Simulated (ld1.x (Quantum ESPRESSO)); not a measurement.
# Lutetium: generating and testing an ultrasoft potential

Aim: build the potential from the settings below, then test how well it stands in for the atom: other configurations, scattering, ghost states and the plane-wave cutoff that it needs.

Method: ld1.x (Quantum ESPRESSO) 7.5, PBE, scalar-relativistic.

## Step 1: The design

Typed settings, in words:

| Property | Result |
| --- | --- |
| element | lutetium (Lu, Z = 71) |
| type | ultrasoft |
| frozen core | [Xe] |
| valence charge | 17 |
| reference configuration | 4f14 5d1 6s1.5 6p0 (charge +0.5) |
| partial waves | 6s (bound): rcut 2.40, rcutus 3.25 bohr; 6s channel at 0.55 Ry: rcut 2.40, rcutus 3.25 bohr; 6p (bound, empty): rcut 3.25, rcutus 4.20 bohr; 6p channel at 4.9 Ry: rcut 3.25, rcutus 4.20 bohr; 5d (bound): rcut 2.45, rcutus 2.85 bohr; 5d channel at 1.25 Ry: rcut 2.45, rcutus 2.85 bohr; 4f (bound): rcut 0.60, rcutus 0.80 bohr; 4f channel at 0.2 Ry: rcut 0.60, rcutus 0.80 bohr |
| local potential | all-electron potential smoothed inside 3.25 bohr (lloc = -1) |
| core correction | a·sin(br)/r model core inside 0.55 bohr |
| augmentation charge | built from norm-conserving waves at rcut, not smoothed further |

The nodes and maxima of the atom's own shells, from an earlier all-electron run, set the scale for the radii.

All-electron outer shells of the reference configuration (PBE, scalar-relativistic, ld1.x):

```json
{"shell": "5s", "level (eV)": "-64.23", "outermost node (bohr)": "0.57", "outermost maximum (bohr)": "1.04"}
{"shell": "5p", "level (eV)": "-34.84", "outermost node (bohr)": "0.61", "outermost maximum (bohr)": "1.19"}
{"shell": "4f", "level (eV)": "-12.79", "outermost node (bohr)": "–", "outermost maximum (bohr)": "0.47"}
{"shell": "6s", "level (eV)": "-7.33", "outermost node (bohr)": "1.41", "outermost maximum (bohr)": "3.00"}
{"shell": "5d", "level (eV)": "-4.65", "outermost node (bohr)": "0.68", "outermost maximum (bohr)": "1.82"}
{"shell": "6p", "level (eV)": "-3.57", "outermost node (bohr)": "1.72", "outermost maximum (bohr)": "4.00"}
```

## Step 2: The generation run

Lu.in

```
 &input
   title='Lu', zed=71., rel=1, dft='PBE', iswitch=3,
   config='[Xe] 4f14 5d1 6s1.5 6p0',
   nld=4, rlderiv=4.55, eminld=-3.0, emaxld=5.0, deld=0.02
 /
 &inputp
   pseudotype=3, tm=.true., lloc=-1, rcloc=3.25,
   nlcc=.true., rcore=0.55,
   file_pseudopw='Lu.UPF', file_wfcaegen='ae.wfc', file_wfcncgen='nc.wfc', file_beta='beta', file_chi='chi', file_wfcusgen='us.wfc'
 /
8
6S  1  0   1.50   0.00  2.40  3.25  0.0
6S  1  0   0.00   0.55  2.40  3.25  0.0
6P  2  1   0.00   0.00  3.25  4.20  0.0
6P  2  1   0.00   4.90  3.25  4.20  0.0
5D  3  2   1.00   0.00  2.45  2.85  0.0
5D  3  2   0.00   1.25  2.45  2.85  0.0
4F  4  3  14.00   0.00  0.60  0.80  0.0
4F  4  3   0.00   0.20  0.60  0.80  0.0
 &test
   configts(1)='4f14 5d1 6s1.5 6p0'
 /
```

The run is started by

```sh
ld1.x < Lu.in > Lu.out
```

The output, Lu.out (without the banner and most projector matrices):

```text
     Program LD1 v.7.5
     --------------------------- All-electron run ----------------------------

     Lu
     scalar relativistic calculation

     atomic number is 71.00
     dft =PBE   lsd =0 sic =0 latt =0  beta=0.20 tr2=1.0E-14
     Exchange-correlation= PBE
                           (   1   4   3   4   0   0   0)
     mesh =1271 r(mesh) = 100.71756 a.u. xmin = -7.00 dx = 0.01250
     1 Ry =  13.60569312 eV, c = 137.03599908

     n l     nl                  e(Ry)          e(Ha)          e(eV)
     1 0     1S 1( 2.00)     -4648.7703     -2324.3852    -63249.7425
     2 0     2S 1( 2.00)      -791.5175      -395.7588    -10769.1447
     2 1     2P 1( 6.00)      -696.2879      -348.1440     -9473.4797
     3 0     3S 1( 2.00)      -179.5564       -89.7782     -2442.9895
     3 1     3P 1( 6.00)      -150.9844       -75.4922     -2054.2475
     4 0     4S 1( 2.00)       -35.9317       -17.9658      -488.8755
     4 1     4P 1( 6.00)       -26.5585       -13.2793      -361.3469
     3 2     3D 1(10.00)      -116.7084       -58.3542     -1587.8991
     5 0     5S 1( 2.00)        -4.7207        -2.3603       -64.2280
     5 1     5P 1( 6.00)        -2.5604        -1.2802       -34.8357
     4 2     4D 1(10.00)       -14.3383        -7.1692      -195.0831
     4 3     4F 1(14.00)        -0.9401        -0.4701       -12.7910
     5 2     5D 1( 1.00)        -0.3421        -0.1710        -4.6541
     6 0     6S 1( 1.50)        -0.5391        -0.2696        -7.3349
     6 1     6P 1( 0.00)        -0.2627        -0.1313        -3.5741

     final scf error:  2.2E-15 reached in  33 iterations

     Etot =  -29126.478068 Ry,  -14563.239034 Ha, -396285.922346 eV

     Ekin =   31830.750064 Ry,   15915.375032 Ha,  433079.417252 eV
     Encl =  -71764.322859 Ry,  -35882.161429 Ha, -976403.353996 eV
     Eh   =   11407.237848 Ry,    5703.618924 Ha,  155203.377545 eV
     Exc  =    -600.143122 Ry,    -300.071561 Ha,   -8165.363147 eV

     normalization and overlap integrals

     s(1S/1S) =  1.000000  <r> =   0.0193  <r2> =    0.0005  r(max) =   0.0121
     s(2S/2S) =  1.000000  <r> =   0.0818  <r2> =    0.0079  r(max) =   0.0689
     s(2P/2P) =  1.000000  <r> =   0.0729  <r2> =    0.0065  r(max) =   0.0564
     s(3S/3S) =  1.000000  <r> =   0.2126  <r2> =    0.0517  r(max) =   0.1969
     s(3P/3P) =  1.000000  <r> =   0.2123  <r2> =    0.0523  r(max) =   0.1920
     s(4S/4S) =  1.000000  <r> =   0.4779  <r2> =    0.2579  r(max) =   0.4437
     s(4P/4P) =  1.000000  <r> =   0.5078  <r2> =    0.2935  r(max) =   0.4664
     s(3D/3D) =  1.000000  <r> =   0.1925  <r2> =    0.0434  r(max) =   0.1572
     s(5S/5S) =  1.000000  <r> =   1.1713  <r2> =    1.5456  r(max) =   1.0380
     s(5P/5P) =  1.000000  <r> =   1.3942  <r2> =    2.2159  r(max) =   1.1910
     s(4D/4D) =  1.000000  <r> =   0.5475  <r2> =    0.3481  r(max) =   0.4782
     s(4F/4F) =  1.000000  <r> =   0.7243  <r2> =    0.6998  r(max) =   0.4664
     s(5D/5D) =  1.000000  <r> =   2.6729  <r2> =    8.8669  r(max) =   1.8218
     s(6S/6S) =  1.000000  <r> =   3.4916  <r2> =   13.8177  r(max) =   3.0036
     s(6P/6P) =  1.000000  <r> =   4.7846  <r2> =   26.1046  r(max) =   4.0041

     ------------------------ End of All-electron run ------------------------

     --------------------- Generating US pseudopotential ---------------------

      Generating local potential from pseudized AE potential:
      Matching radius rcloc =   3.2500

      Local pseudo, rcloc= 3.278 Estimated cut-off energy=     2.17 Ry

      Computing core charge for nlcc:

       r > 0.56 : true rho core
       r < 0.56 : rho core = a sin(br)/r    a= 108.11  b=   4.39

      Integrated core pseudo-charge :  28.86

      Wfc   6S  rcut= 2.429  Using Troullier-Martins method
      Wfc-us  6S rcutus= 3.278  Estimated cut-off energy=     4.28 Ry

      Wfc   6S  rcut= 2.429  Using Troullier-Martins method
      Wfc-us  6S rcutus= 3.278  Estimated cut-off energy=     6.80 Ry

      Wfc   6P  rcut= 3.278  Using Troullier-Martins method
      Wfc-us  6P rcutus= 4.209  Estimated cut-off energy=     4.27 Ry

      Wfc   6P  rcut= 3.278  Using Troullier-Martins method
      Wfc-us  6P rcutus= 4.209  Estimated cut-off energy=     8.04 Ry

      Wfc   5D  rcut= 2.429  Using Troullier-Martins method
      Wfc-us  5D rcutus= 2.822  Estimated cut-off energy=    14.36 Ry

      Wfc   5D  rcut= 2.429  Using Troullier-Martins method
      Wfc-us  5D rcutus= 2.822  Estimated cut-off energy=    26.54 Ry

      Wfc   4F  rcut= 0.599  Using Troullier-Martins method
      Wfc-us  4F rcutus= 0.808  Estimated cut-off energy=   239.89 Ry

      Wfc   4F  rcut= 0.599  Using Troullier-Martins method
      Wfc-us  4F rcutus= 0.808  Estimated cut-off energy=   246.23 Ry

     ------------------- End of pseudopotential generation -------------------

     [... the all-electron block is printed once more ...]


     Computing logarithmic derivative in   4.56578
     Computing logarithmic derivative in   4.56578
     Computing the partial wave expansion
     R is outside the sphere for l=    0 j= 0.00
     R is outside the sphere for l=    0 j= 0.00
     R is outside the sphere for l=    1 j= 0.00
     R is outside the sphere for l=    1 j= 0.00
     R is outside the sphere for l=    2 j= 0.00
     R is outside the sphere for l=    2 j= 0.00
     R is outside the sphere for l=    3 j= 0.00
     R is outside the sphere for l=    3 j= 0.00

     ---------------------- Testing the pseudopotential ----------------------

     Lu
     scalar relativistic calculation

     atomic number is 71.00   valence charge is 17.00
     dft =PBE   lsd =0 sic =0 latt =0  beta=0.20 tr2=1.0E-14
     mesh =1271 r(mesh) = 100.71756 xmin = -7.00 dx = 0.01250

     n l     nl             e AE (Ry)        e PS (Ry)    De AE-PS (Ry)
     4 3     4F   1(14.00)       -0.94012       -0.94012        0.00000
     3 2     5D   1( 1.00)       -0.34207       -0.34207        0.00000
     1 0     6S   1( 1.50)       -0.53911       -0.53911        0.00000
     2 1     6P   1( 0.00)       -0.26269       -0.26269        0.00000

     eps = 3.2E-16  iter =  6

     Etot =  -29126.478068 Ry,  -14563.239034 Ha, -396285.922346 eV
     Etotps =  -380.828084 Ry,    -190.414042 Ha,   -5181.430046 eV

     Ekin =     318.340797 Ry,     159.170399 Ha,    4331.247199 eV
     Encl =    -543.164674 Ry,    -271.582337 Ha,   -7390.131870 eV
     Ehrt =     281.988835 Ry,     140.994417 Ha,    3836.653553 eV
     Ecxc =    -147.011025 Ry,     -73.505512 Ha,   -2000.186888 eV
     (Ecc =     -88.350908 Ry,     -44.175454 Ha,   -1202.075340 eV)
     Epseu=    -290.982018 Ry,    -145.491009 Ha,   -3959.012041 eV

     ---------------------- End of pseudopotential test ----------------------
```

It took 2.8 s on 1 thread of Neoverse-V1, shared host. (Generation and the later configuration tests together.)

Partial waves on a coarse radial grid (AE all-electron, PS pseudo):

```csv
r (bohr),6s AE,6s PS,4f AE,4f PS
0.210,-0.0593,0.0632,0.6267,0.0898
0.420,0.1570,0.1259,1.1783,0.6998
0.630,-0.1051,0.1877,1.0952,1.0679
0.840,-0.2725,0.2481,0.8662,0.8662
1.050,-0.2501,0.3064,0.6587,0.6587
1.260,-0.1194,0.3620,0.4975,0.4975
1.470,0.0463,0.4142,0.3767,0.3767
1.680,0.2055,0.4619,0.2870,0.2870
1.890,0.3400,0.5045,0.2203,0.2203
2.100,0.4443,0.5409,0.1705,0.1705
2.310,0.5195,0.5703,0.1329,0.1329
2.520,0.5690,0.5920,0.1044,0.1044
2.730,0.5970,0.6052,0.0825,0.0825
2.940,0.6077,0.6095,0.0656,0.0656
3.150,0.6046,0.6047,0.0525,0.0525
3.360,0.5908,0.5908,0.0421,0.0421
3.570,0.5687,0.5687,0.0339,0.0339
3.780,0.5407,0.5407,0.0273,0.0273
3.990,0.5088,0.5088,0.0221,0.0221
4.200,0.4746,0.4746,0.0179,0.0179
4.410,0.4394,0.4394,0.0145,0.0145
4.620,0.4042,0.4042,0.0118,0.0118
4.830,0.3698,0.3698,0.0095,0.0095
5.040,0.3368,0.3368,0.0078,0.0078
5.250,0.3055,0.3055,0.0063,0.0063
5.460,0.2762,0.2762,0.0051,0.0051
```

(Continued in part 2 of 2.)
